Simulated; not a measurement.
# ZnCd: the cost of one run

Computed with an electronic-structure code (DFT PBE, scalar-relativistic, plane waves, PAW, unless a step's input says otherwise).

### Step 1. The structure to begin with

Symmetry: P-3m1, No. 164, trigonal system. The conventional cell has a = 3.249 Å, b = 3.249 Å, c = 9.784 Å, α = 90.00°, β = 90.00°, γ = 120.00°. Mg (site symmetry 3m) is surrounded by 3 Cd at 3.04 Å and 9 Mg at 3.14 to 3.25 Å. Cd (site symmetry 3m) has 3 Mg at 3.04 Å and 9 Cd at 3.10 to 3.25 Å as nearest neighbours.

Coordinates:

```cif
data_structure
_symmetry_space_group_name_H-M 'P 1'
_symmetry_Int_Tables_number 1
_cell_length_a 3.2493
_cell_length_b 3.2493
_cell_length_c 9.7838
_cell_angle_alpha 90.000
_cell_angle_beta 90.000
_cell_angle_gamma 120.000
_cell_volume 89.46
loop_
_atom_site_label
_atom_site_type_symbol
_atom_site_fract_x
_atom_site_fract_y
_atom_site_fract_z
_atom_site_occupancy
Mg1 Mg 0.33333 0.66667 0.62897 1
Mg2 Mg 0.66667 0.33333 0.37103 1
Cd1 Cd 0.66667 0.33333 0.87406 1
Cd2 Cd 0.33333 0.66667 0.12594 1
```

The structure comes from the Materials Project (structure only).

### Step 2. One element swapped, cell strained: Mg → Zn, first probe

The change: Zn takes all sites of Mg, and lengths are scaled by 0.960 as a first guess of the size; strain xx, yy, zz, yz, xz, xy = +0.9, +0.9, +0.9, +0.0, +0.0, +0.0 %.

Contents of input.yaml:

```yaml
crystal:
  lattice:
    - [3.1475043756, 0.0, 0.0]
    - [-1.5737521878, 2.7258187478, 0.0]
    - [0.0, 0.0, 9.4773005522]
  atoms:
    - { symbol: Zn, position: [0.33333333, 0.66666667, 0.628974] }
    - { symbol: Zn, position: [0.66666667, 0.33333333, 0.371026] }
    - { symbol: Cd, position: [0.66666667, 0.33333333, 0.874065] }
    - { symbol: Cd, position: [0.33333333, 0.66666667, 0.125935] }
basis:
  ecutwfc: 420
kpoints:
  mp_grid: { grid: [6, 6, 2] }
hamiltonian:
  xc: pbe
scf:
  occupations: { method: gaussian, width: 0.1 }
output:
  forces: true
  stress: true
  eigenvalues: true
```

What time and memory should one allow on 1 thread of an Arm CPU, shared host?

About 2.5 s, with a peak of 0.34 GiB.
